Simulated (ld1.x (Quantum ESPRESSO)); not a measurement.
# Magnesium: generating and testing an ultrasoft potential, part 2 of 2

Do these settings give a usable potential? It is generated, then checked for transferability, scattering, ghosts and hardness.

ld1.x (Quantum ESPRESSO) 7.5; PBE, scalar-relativistic. Earlier steps stand in the parts before.

## (3) Transferability test

Input file Mg.test.in:

```
 &input
   title='Mg', zed=12., rel=1, dft='PBE', iswitch=2,
   config='[Ne] 3s2 3p0 3d-2'
 /
 &test
   file_pseudo='Mg.UPF', nconf=8,
   configts(1)='2s2 2p6 3s2 3p0',
   configts(2)='2s2 2p6 3s1 3p0',
   configts(3)='2s2 2p6 3s0 3p0',
   configts(4)='2s2 2p6 3s1.5 3p0',
   configts(5)='2s2 2p6 3s0 3p2',
   configts(6)='2s2 2p6 3s1 3p1',
   configts(7)='2s1 2p6 3s2 3p0',
   configts(8)='2s2 2p5 3s2 3p0'
 /
```

The run is started by

```
$ ld1.x < Mg.test.in > Mg.test.out
```

Mg.test.out, the pseudopotential blocks:

```text
     ---------------------- Testing the pseudopotential ----------------------

     Mg
     scalar relativistic calculation

     atomic number is 12.00   valence charge is 10.00
     dft =PBE   lsd =0 sic =0 latt =0  beta=0.20 tr2=1.0E-14
     mesh =1129 r(mesh) = 100.99726 xmin = -7.00 dx = 0.01250

     n l     nl             e AE (Ry)        e PS (Ry)    De AE-PS (Ry)
     1 0     2S   1( 2.00)       -5.86852       -5.86847       -0.00005
     2 1     2P   1( 6.00)       -3.42605       -3.42600       -0.00005
     2 0     3S   1( 2.00)       -0.34584       -0.34584       -0.00001
     3 1     3P   1( 0.00)       -0.09776       -0.09775       -0.00000

     eps = 1.1E-16  iter =  6

     Etot =    -400.560618 Ry,    -200.280309 Ha,   -5449.904849 eV
     Etotps =  -126.611321 Ry,     -63.305661 Ha,   -1722.634781 eV

     Ekin =      29.641784 Ry,      14.820892 Ha,     403.297017 eV
     Encl =    -263.402180 Ry,    -131.701090 Ha,   -3583.769226 eV
     Ehrt =      98.682559 Ry,      49.341279 Ha,    1342.644610 eV
     Ecxc =     -16.919714 Ry,      -8.459857 Ha,    -230.204441 eV
     (Ecc =      -0.000041 Ry,      -0.000020 Ha,      -0.000558 eV)
     Epseu=      25.386230 Ry,      12.693115 Ha,     345.397260 eV

     ---------------------- End of pseudopotential test ----------------------

     ---------------------- Testing the pseudopotential ----------------------

     Mg
     scalar relativistic calculation

     atomic number is 12.00   valence charge is 10.00
     dft =PBE   lsd =0 sic =0 latt =0  beta=0.20 tr2=1.0E-14
     mesh =1129 r(mesh) = 100.99726 xmin = -7.00 dx = 0.01250

     n l     nl             e AE (Ry)        e PS (Ry)    De AE-PS (Ry)
     1 0     2S   1( 2.00)       -6.53511       -6.53517        0.00006
     2 1     2P   1( 6.00)       -4.09209       -4.09232        0.00023
     2 0     3S   1( 1.00)       -0.83627       -0.83628        0.00001
     3 1     3P   1( 0.00)       -0.51801       -0.51805        0.00004

     eps = 7.8E-15  iter =  8

     Etot =    -399.975562 Ry,    -199.987781 Ha,   -5441.944747 eV
     Etotps =  -126.026253 Ry,     -63.013126 Ha,   -1714.674522 eV
     dEtot_ae =       0.585057 Ry
     dEtot_ps =       0.585068 Ry,   Delta E=      -0.000011 Ry

     Ekin =      28.891915 Ry,      14.445958 Ha,     393.094532 eV
     Encl =    -256.680101 Ry,    -128.340051 Ha,   -3492.310686 eV
     Ehrt =      92.509622 Ry,      46.254811 Ha,    1258.657521 eV
     Ecxc =     -16.546473 Ry,      -8.273237 Ha,    -225.126237 eV
     (Ecc =      -0.000041 Ry,      -0.000020 Ha,      -0.000558 eV)
     Epseu=      25.798785 Ry,      12.899392 Ha,     351.010348 eV

     ---------------------- End of pseudopotential test ----------------------

     ---------------------- Testing the pseudopotential ----------------------

     Mg
     scalar relativistic calculation

     atomic number is 12.00   valence charge is 10.00
     dft =PBE   lsd =0 sic =0 latt =0  beta=0.20 tr2=1.0E-14
     mesh =1129 r(mesh) = 100.99726 xmin = -7.00 dx = 0.01250

     n l     nl             e AE (Ry)        e PS (Ry)    De AE-PS (Ry)
     1 0     2S   1( 2.00)       -7.34754       -7.34790        0.00037
     2 1     2P   1( 6.00)       -4.90276       -4.90366        0.00090
     2 0     3S   1( 0.00)       -1.34541       -1.34547        0.00007
     3 1     3P   1( 0.00)       -0.94730       -0.94759        0.00029

     eps = 1.5E-16  iter =  7

     Etot =    -398.871176 Ry,    -199.435588 Ha,   -5426.918820 eV
     Etotps =  -124.921800 Ry,     -62.460900 Ha,   -1699.647673 eV
     dEtot_ae =       1.689442 Ry
     dEtot_ps =       1.689521 Ry,   Delta E=      -0.000079 Ry

     Ekin =      27.244209 Ry,      13.622104 Ha,     370.676343 eV
     Encl =    -248.440125 Ry,    -124.220062 Ha,   -3380.200097 eV
     Ehrt =      85.646866 Ry,      42.823433 Ha,    1165.284980 eV
     Ecxc =     -16.167507 Ry,      -8.083753 Ha,    -219.970134 eV
     (Ecc =      -0.000041 Ry,      -0.000020 Ha,      -0.000558 eV)
     Epseu=      26.794757 Ry,      13.397378 Ha,     364.561234 eV

     ---------------------- End of pseudopotential test ----------------------

     ---------------------- Testing the pseudopotential ----------------------

     Mg
     scalar relativistic calculation

     atomic number is 12.00   valence charge is 10.00
     dft =PBE   lsd =0 sic =0 latt =0  beta=0.20 tr2=1.0E-14
     mesh =1129 r(mesh) = 100.99726 xmin = -7.00 dx = 0.01250

     n l     nl             e AE (Ry)        e PS (Ry)    De AE-PS (Ry)
     1 0     2S   1( 2.00)       -6.18174       -6.18173       -0.00001
     2 1     2P   1( 6.00)       -3.73906       -3.73911        0.00005
     2 0     3S   1( 1.50)       -0.58208       -0.58208       -0.00000
     3 1     3P   1( 0.00)       -0.29702       -0.29703        0.00000

     eps = 8.8E-15  iter =  8

     Etot =    -400.329531 Ry,    -200.164766 Ha,   -5446.760749 eV
     Etotps =  -126.380233 Ry,     -63.190116 Ha,   -1719.490666 eV
     dEtot_ae =       0.231087 Ry
     dEtot_ps =       0.231088 Ry,   Delta E=      -0.000001 Ry

     Ekin =      29.357623 Ry,      14.678811 Ha,     399.430803 eV
     Encl =    -260.248516 Ry,    -130.124258 Ha,   -3540.861443 eV
     Ehrt =      95.710260 Ry,      47.855130 Ha,    1302.204420 eV
     Ecxc =     -16.738597 Ry,      -8.369298 Ha,    -227.740210 eV
     (Ecc =      -0.000041 Ry,      -0.000020 Ha,      -0.000558 eV)
     Epseu=      25.538998 Ry,      12.769499 Ha,     347.475763 eV

     ---------------------- End of pseudopotential test ----------------------

     ---------------------- Testing the pseudopotential ----------------------

     Mg
     scalar relativistic calculation

     atomic number is 12.00   valence charge is 10.00
     dft =PBE   lsd =0 sic =0 latt =0  beta=0.20 tr2=1.0E-14
     mesh =1129 r(mesh) = 100.99726 xmin = -7.00 dx = 0.01250

     n l     nl             e AE (Ry)        e PS (Ry)    De AE-PS (Ry)
     1 0     2S   1( 2.00)       -6.15736       -6.15721       -0.00014
     2 1     2P   1( 6.00)       -3.71288       -3.71284       -0.00004
     2 0     3S   1( 0.00)       -0.47341       -0.47339       -0.00003
     3 1     3P   1( 2.00)       -0.19565       -0.19563       -0.00001

     eps = 1.4E-15  iter =  9

     Etot =    -400.032668 Ry,    -200.016334 Ha,   -5442.721724 eV
     Etotps =  -126.083378 Ry,     -63.041689 Ha,   -1715.451744 eV
     dEtot_ae =       0.527950 Ry
     dEtot_ps =       0.527943 Ry,   Delta E=       0.000006 Ry

     Ekin =      29.780385 Ry,      14.890192 Ha,     405.182779 eV
     Encl =    -260.492207 Ry,    -130.246104 Ha,   -3544.177034 eV
     Ehrt =      96.109549 Ry,      48.054774 Ha,    1307.637024 eV
     Ecxc =     -16.753987 Ry,      -8.376993 Ha,    -227.949604 eV
     (Ecc =      -0.000041 Ry,      -0.000020 Ha,      -0.000558 eV)
     Epseu=      25.272883 Ry,      12.636442 Ha,     343.855092 eV

     ---------------------- End of pseudopotential test ----------------------

     ---------------------- Testing the pseudopotential ----------------------

     Mg
     scalar relativistic calculation

     atomic number is 12.00   valence charge is 10.00
     dft =PBE   lsd =0 sic =0 latt =0  beta=0.20 tr2=1.0E-14
     mesh =1129 r(mesh) = 100.99726 xmin = -7.00 dx = 0.01250

     n l     nl             e AE (Ry)        e PS (Ry)    De AE-PS (Ry)
     1 0     2S   1( 2.00)       -6.02101       -6.02096       -0.00005
     2 1     2P   1( 6.00)       -3.57762       -3.57763        0.00002
     2 0     3S   1( 1.00)       -0.41683       -0.41682       -0.00001
     3 1     3P   1( 1.00)       -0.15220       -0.15219       -0.00000

     eps = 2.5E-15  iter =  7

     Etot =    -400.304013 Ry,    -200.152006 Ha,   -5446.413551 eV
     Etotps =  -126.354716 Ry,     -63.177358 Ha,   -1719.143484 eV
     dEtot_ae =       0.256606 Ry
     dEtot_ps =       0.256606 Ry,   Delta E=       0.000000 Ry

     Ekin =      29.648732 Ry,      14.824366 Ha,     403.391543 eV
     Encl =    -261.864897 Ry,    -130.932449 Ha,   -3562.853429 eV
     Ehrt =      97.305205 Ry,      48.652602 Ha,    1323.904757 eV
     Ecxc =     -16.822595 Ry,      -8.411298 Ha,    -228.883065 eV
     (Ecc =      -0.000041 Ry,      -0.000020 Ha,      -0.000558 eV)
     Epseu=      25.378840 Ry,      12.689420 Ha,     345.296709 eV

     ---------------------- End of pseudopotential test ----------------------

     ---------------------- Testing the pseudopotential ----------------------

     Mg
     scalar relativistic calculation

     atomic number is 12.00   valence charge is 10.00
     dft =PBE   lsd =0 sic =0 latt =0  beta=0.20 tr2=1.0E-14
     mesh =1129 r(mesh) = 100.99726 xmin = -7.00 dx = 0.01250

     n l     nl             e AE (Ry)        e PS (Ry)    De AE-PS (Ry)
     1 0     2S   1( 1.00)       -7.61916       -7.61523       -0.00393
     2 1     2P   1( 6.00)       -5.19258       -5.18398       -0.00860  !
     2 0     3S   1( 2.00)       -1.04357       -1.04379        0.00023
     3 1     3P   1( 0.00)       -0.65925       -0.66092        0.00167

     eps = 2.8E-16  iter = 12

     Etot =    -393.837640 Ry,    -196.918820 Ha,   -5358.434074 eV
     Etotps =  -119.890049 Ry,     -59.945025 Ha,   -1631.187222 eV
     dEtot_ae =       6.722978 Ry
     dEtot_ps =       6.721272 Ry,   Delta E=       0.001706 Ry

     Ekin =      35.250309 Ry,      17.625154 Ha,     479.604882 eV
     Encl =    -243.402295 Ry,    -121.701148 Ha,   -3311.656936 eV
     Ehrt =      83.638352 Ry,      41.819176 Ha,    1137.957752 eV
     Ecxc =     -15.300193 Ry,      -7.650097 Ha,    -208.169732 eV
     (Ecc =      -0.000041 Ry,      -0.000020 Ha,      -0.000558 eV)
     Epseu=      19.923778 Ry,       9.961889 Ha,     271.076813 eV

     ---------------------- End of pseudopotential test ----------------------

     ---------------------- Testing the pseudopotential ----------------------

     Mg
     scalar relativistic calculation

     atomic number is 12.00   valence charge is 10.00
     dft =PBE   lsd =0 sic =0 latt =0  beta=0.20 tr2=1.0E-14
     mesh =1129 r(mesh) = 100.99726 xmin = -7.00 dx = 0.01250

     n l     nl             e AE (Ry)        e PS (Ry)    De AE-PS (Ry)
     1 0     2S   1( 2.00)       -7.64802       -7.63698       -0.01104  !
     2 1     2P   1( 5.00)       -5.23439       -5.21420       -0.02019  !
     2 0     3S   1( 2.00)       -1.04395       -1.04436        0.00041
     3 1     3P   1( 0.00)       -0.66056       -0.66290        0.00234

     eps = 5.5E-16  iter = 12

     Etot =    -396.257874 Ry,    -198.128937 Ha,   -5391.363029 eV
     Etotps =  -122.317063 Ry,     -61.158531 Ha,   -1664.208416 eV
     dEtot_ae =       4.302744 Ry
     dEtot_ps =       4.294259 Ry,   Delta E=       0.008486 Ry

     Ekin =      36.154668 Ry,      18.077334 Ha,     491.909322 eV
     Encl =    -242.851769 Ry,    -121.425885 Ha,   -3304.166648 eV
     Ehrt =      83.426519 Ry,      41.713260 Ha,    1135.075616 eV
     Ecxc =     -15.259303 Ry,      -7.629652 Ha,    -207.613397 eV
     (Ecc =      -0.000041 Ry,      -0.000020 Ha,      -0.000558 eV)
     Epseu=      16.212823 Ry,       8.106411 Ha,     220.586690 eV

     ---------------------- End of pseudopotential test ----------------------
```

Energies count from the reference configuration 2s2 2p6 3s2 3p0; the error is all-electron less pseudo. The frozen-core shift comes from a second all-electron run, not shown, with the core orbitals held at their reference shape; it is that run's ΔE less the relaxed one.

| valence configuration | charge | ΔE all-electron (eV) | error AE − PS (meV) | frozen-core shift (meV) |
| --- | --- | --- | --- | --- |
| 2s2 2p6 3s1 3p0 | +1 | 7.960 | -0.1 | 0.0 |
| 2s2 2p6 3s0 3p0 | +2 | 22.986 | -1.1 | 0.0 |
| 2s2 2p6 3s1.5 3p0 | +0.5 | 3.144 | 0.0 | 0.0 |
| 2s2 2p6 3s0 3p2 | 0 | 7.183 | +0.1 | 0.0 |
| 2s2 2p6 3s1 3p1 | 0 | 3.491 | 0.0 | 0.0 |
| 2s1 2p6 3s2 3p0 | +1 | 91.471 | +23 | +1.0 |
| 2s2 2p5 3s2 3p0 | +1 | 58.542 | +115 | +0.4 |

## (4) Logarithmic derivatives

Taken from the files of the generation run. The phase is arctan(r·u′/u) with u = r·R, unwrapped, with energies in Ry. A pole is an energy at which the radial function vanishes at the test radius. The pseudo phase is shifted by a multiple of π to meet the all-electron one at the reference energy. Levels narrower than the energy grid can be missing from the poles. Left out: s, where the overlap operator is not positive , so their phases aren't trusted. The last column is the largest difference on the grid between −1 and +1 Ry.

| channel | radius (bohr) | reference (Ry) | poles AE | poles PS | window around the reference with phases within 0.05 rad (Ry) | largest difference near zero (rad) |
| --- | --- | --- | --- | --- | --- | --- |
| p | 1.54 | -0.10 | -3.04 | -3.04 | below 3.0 | 0.001 |
| d | 1.54 | 0.45 | none | none | the whole range | 0.000 |

Phases (rad) along the scan:

```csv
E (Ry),p AE,p PS,d AE,d PS
-8.00,1.318,1.317,1.356,1.356
-7.52,1.307,1.306,1.351,1.351
-7.04,1.293,1.292,1.344,1.345
-6.56,1.277,1.276,1.338,1.338
-6.08,1.256,1.255,1.330,1.330
-5.60,1.228,1.227,1.322,1.322
-5.12,1.186,1.185,1.313,1.313
-4.64,1.110,1.109,1.303,1.303
-4.16,0.913,0.912,1.292,1.292
-3.68,-0.264,-0.265,1.280,1.280
-3.20,-1.472,-1.472,1.266,1.266
-2.72,-1.677,-1.678,1.249,1.249
-2.24,-1.763,-1.763,1.230,1.230
-1.76,-1.818,-1.818,1.208,1.208
-1.28,-1.864,-1.864,1.181,1.181
-0.80,-1.909,-1.909,1.148,1.148
-0.32,-1.957,-1.957,1.107,1.107
0.16,-2.013,-2.013,1.054,1.054
0.64,-2.083,-2.083,0.983,0.983
1.12,-2.174,-2.175,0.885,0.885
1.60,-2.301,-2.305,0.742,0.742
2.08,-2.485,-2.497,0.524,0.524
2.56,-2.756,-2.784,0.197,0.197
3.04,-3.127,-3.181,-0.226,-0.226
3.52,-3.530,-3.602,-0.628,-0.628
4.00,-3.861,-3.933,-0.920,-0.920
4.48,-4.091,-4.157,-1.112,-1.112
4.96,-4.247,-4.306,-1.241,-1.241
```

## (5) Cutoff and ghost test in a Bessel basis

This step uses the generator's waves and projectors in a separate script. Basis: spherical Bessel functions vanishing at 20 bohr, q² up to the cutoff; potential fixed at the reference.

No cutoffs are read. The overlap operator is not positive in s (lowest eigenvalue -0.157), so the test is not defined there. The ghost test is not conclusive.

## (6) Outcome

This closing draws on all 2 parts.

```
                                                quantity                          value
                                                 cutoffs                 not determined
                                            bound ghosts                 not determined
                            largest test error (AE − PS)  +115 meV, for 2s2 2p5 3s2 3p0
largest phase difference near zero energy, channels read                      0.001 rad
         lowest eigenvalue of the overlap (Bessel basis)                     -0.157 (s)
               density cutoff estimated by the generator                         652 Ry
```

**Reading.** The overlap operator is not positive definite in s, so a plane-wave run would break down once the basis is large enough. The worst unpolarised test, 2s2 2p5 3s2 3p0, is off by 115 meV on 58.5 eV; by total energies transferability rates as fair for so large an energy. That test lies far up in energy; among those under 40 eV, nearer to bonding, the largest error is 1.1 meV. Freezing the core alone would shift it much less, so the error comes from the pseudisation. No cutoffs are read. Ghosts could not be judged. Near zero energy the phases of the channels with partial waves that could be evaluated agree within 0.001 rad. All of this concerns the isolated atom, not yet a solid.

The calculation behind this took 3.7 s of wall time on one thread of Arm Neoverse V1. The machine was shared with other jobs.
